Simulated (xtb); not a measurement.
**C3H11AsGe (SMILES C[CH](C)[GeH2][AsH2]) at GFN1-xTB**

Aim: a structure relaxation of C3H11AsGe. 

The results are computed with xtb 6.7.1.

1 further run of the same task is left out (set aside as unsound or not needed).

### Step 1. Starting point

The species is C3H11AsGe (16 atoms), meant as a singlet with charge 0. As SMILES, `C[CH](C)[GeH2][AsH2]`. All atoms were displaced at random from a relaxed shape. The run starts from this shape.

Bond lengths: C1–C2 1.580 Å, C2–C3 1.493 Å, C2–Ge4 2.106 Å, Ge4–As5 2.377 Å, C1–H6 1.020 Å, C1–H7 1.165 Å, C1–H8 1.266 Å, C2–H9 1.094 Å, C3–H10 1.143 Å, C3–H11 1.086 Å, C3–H12 1.073 Å, Ge4–H13 1.357 Å, Ge4–H14 1.607 Å, As5–H15 1.550 Å, As5–H16 1.460 Å. Some angles: C1–C2–C3 111.3°, C1–C2–Ge4 110.9°, C3–C2–Ge4 108.1°, C2–Ge4–As5 112.7°, C1–C2–H9 107.6°, C3–C2–H9 108.2°, Ge4–C2–H9 110.8°, C2–C1–H6 111.4°, C2–C1–H7 100.3°, C2–C1–H8 106.2°.

### Step 2. A geometry optimisation at GFN1-xTB

.CHRG

```
0
```

.UHF

```
0
```

xtb.inp

```
$opt
   hessian=lindh
$end
```

geom.xyz

```xyz
16

C      0.47250     1.50748     0.32440
C      0.47869    -0.06461     0.48297
C      1.82591    -0.63412     0.18133
Ge    -0.91575    -0.95772    -0.81840
As    -3.16255    -0.40982    -0.26985
H      1.19865     1.94263     0.89403
H      0.62558     1.60152    -0.82670
H     -0.72132     1.87743     0.52807
H      0.23770    -0.29277     1.52532
H      2.61526    -0.10739     0.81923
H      1.91897    -1.68839     0.42581
H      2.10924    -0.34667    -0.81301
H     -0.52558    -0.77600    -2.10508
H     -0.71365    -2.52371    -0.51807
H     -2.95539     1.09264    -0.58808
H     -2.84641    -0.17540     1.13574
```

On the command line:

```console
xtb geom.xyz --opt normal -I xtb.inp --gfn 1 > run.log 2> xtb.err
```

The log of the run:

```text
* xtb version 6.7.1
[...]
          :  # basis functions                  54          :
[...]
          :  # electrons                        32          :
[...]
          :  Hamiltonian                  GFN1-xTB          :
[...]
          :  net charge                          0          :
          :  unpaired electrons                  0          :
[...]
   *** convergence criteria satisfied after 12 iterations ***
[...]
   *** GEOMETRY OPTIMIZATION CONVERGED AFTER 9 ITERATIONS ***
[...]
   *** convergence criteria satisfied after 3 iterations ***
[...]
         ::                     SUMMARY                     ::
         :::::::::::::::::::::::::::::::::::::::::::::::::::::
         :: total energy             -16.321065738115 Eh    ::
         :: gradient norm              0.000639588450 Eh/a0 ::
         :: HOMO-LUMO gap              4.864954135638 eV    ::
         ::.................................................::
         :: SCC energy               -16.490046759936 Eh    ::
         :: -> electrostatic           0.015365264465 Eh    ::
         :: repulsion energy           0.175662190387 Eh    ::
         :: dispersion energy         -0.006681168566 Eh    ::
         :: halogen bond corr.         0.000000000000 Eh    ::
         :: add. restraining           0.000000000000 Eh    ::
         :: total charge               0.000000000000 e     ::
         :::::::::::::::::::::::::::::::::::::::::::::::::::::
[...]
        16        2.0000           -0.4111702             -11.1885 (HOMO)
        17                         -0.2323864              -6.3236 (LUMO)
[...]
     #   Z sym  total        # sym  WBO       # sym  WBO       # sym  WBO
 ---------------------------------------------------------------------------
     1   6 C    3.998 --     2 C    1.017     6 H    0.984     7 H    0.977
                             8 H    0.973
     2   6 C    3.982 --     1 C    1.017     3 C    1.014     9 H    0.955
                             4 Ge   0.900
     3   6 C    3.998 --     2 C    1.014    10 H    0.984    12 H    0.978
                            11 H    0.973
     4  32 Ge   4.126 --     5 As   1.099    14 H    0.925    13 H    0.924
                             2 C    0.900
     5  33 As   3.063 --     4 Ge   1.099    16 H    0.925    15 H    0.923
     6   1 H    1.006 --     1 C    0.984
     7   1 H    1.004 --     1 C    0.977
     8   1 H    1.007 --     1 C    0.973
     9   1 H    1.006 --     2 C    0.955
[...]
          | TOTAL ENERGY              -16.321065738115 Eh   |
          | GRADIENT NORM               0.000639588450 Eh/α |
          | HOMO-LUMO GAP               4.864954135638 eV   |
           -------------------------------------------------
[...]
```

Standard error:

```text
normal termination of xtb
```

It also wrote xtbopt.xyz:

```text
16
 energy: -16.321065738115 gnorm: 0.000639588450 xtb: 6.7.1
C            0.42167423994296        1.45634090028746        0.25756719505021
C            0.45259645907243       -0.05993539004198        0.44302264897954
C            1.86085071836521       -0.60307018030603        0.19860184717835
Ge          -0.90946549579148       -0.97561809593052       -0.69944118539701
As          -3.16046220351897       -0.42758609975671       -0.27569326080090
H            1.16501692591030        1.93821089133483        0.89377717340532
H            0.63244970319704        1.72750917415694       -0.78015332970505
H           -0.56022780478433        1.86031778673431        0.52029150983826
H            0.19118959340895       -0.27162869036461        1.49175570051333
H            2.57605052846522       -0.11842997547121        0.86648741616339
H            1.89420394553329       -1.67992496840994        0.38382076399901
H            2.17755129299948       -0.42537058583759       -0.83093188481730
H           -0.55771457068937       -0.76354479003219       -2.13590484766913
H           -0.70815281959429       -2.44639004809220       -0.52915559499194
H           -2.95095215678656        1.01290188120588       -0.59380742710120
H           -2.88275835572997       -0.17868180947650        1.16747327535520
```

It took 0.39 s on 1 thread of Intel Xeon at 2.70GHz, shared host.

Step by step:

```tsv
step	energy from the first frame kept (eV)
0	0.0000
1	-1.0192
2	-1.1647
3	-1.1948
4	-1.2015
5	-1.2045
6	-1.2047
7	-1.2050
8	-1.2051
```

After the run. Bond lengths: C1–C2 1.528 Å, C2–C3 1.529 Å, C2–Ge4 2.000 Å, Ge4–As5 2.355 Å, C1–H6 1.091 Å, C1–H7 1.093 Å, C1–H8 1.094 Å, C2–H9 1.101 Å, C3–H10 1.092 Å, C3–H11 1.093 Å, C3–H12 1.092 Å, Ge4–H13 1.494 Å, Ge4–H14 1.494 Å, As5–H15 1.490 Å, As5–H16 1.491 Å. Some angles: C1–C2–C3 110.6°, C1–C2–Ge4 111.8°, C3–C2–Ge4 111.9°, C2–Ge4–As5 116.2°, C1–C2–H9 107.5°, C3–C2–H9 107.6°, Ge4–C2–H9 107.1°, C2–C1–H6 110.7°, C2–C1–H7 110.9°, C2–C1–H8 110.8°.

### Step 3. Outcome

At GFN1-xTB:

| quantity | value |
| --- | --- |
| total energy at the end | -16.32107 Eh |
| dipole moment | 1.70 D |
| HOMO energy | -11.19 eV |
| LUMO energy | -6.32 eV |
| HOMO–LUMO gap | 4.86 eV |
| dispersion energy | -17.54 kJ/mol |

In words: At the final geometry: Bond lengths: C1–C2 1.528 Å, C2–C3 1.529 Å, C2–Ge4 2.000 Å, Ge4–As5 2.355 Å, C1–H6 1.091 Å, C1–H7 1.093 Å, C1–H8 1.094 Å, C2–H9 1.101 Å, C3–H10 1.092 Å, C3–H11 1.093 Å, C3–H12 1.092 Å, Ge4–H13 1.494 Å, Ge4–H14 1.494 Å, As5–H15 1.490 Å, As5–H16 1.491 Å. Some angles: C1–C2–C3 110.6°, C1–C2–Ge4 111.8°, C3–C2–Ge4 111.9°, C2–Ge4–As5 116.2°, C1–C2–H9 107.5°, C3–C2–H9 107.6°, Ge4–C2–H9 107.1°, C2–C1–H6 110.7°, C2–C1–H7 110.9°, C2–C1–H8 110.8°. The optimisation took 9 steps and changed the energy by -1.205 eV.
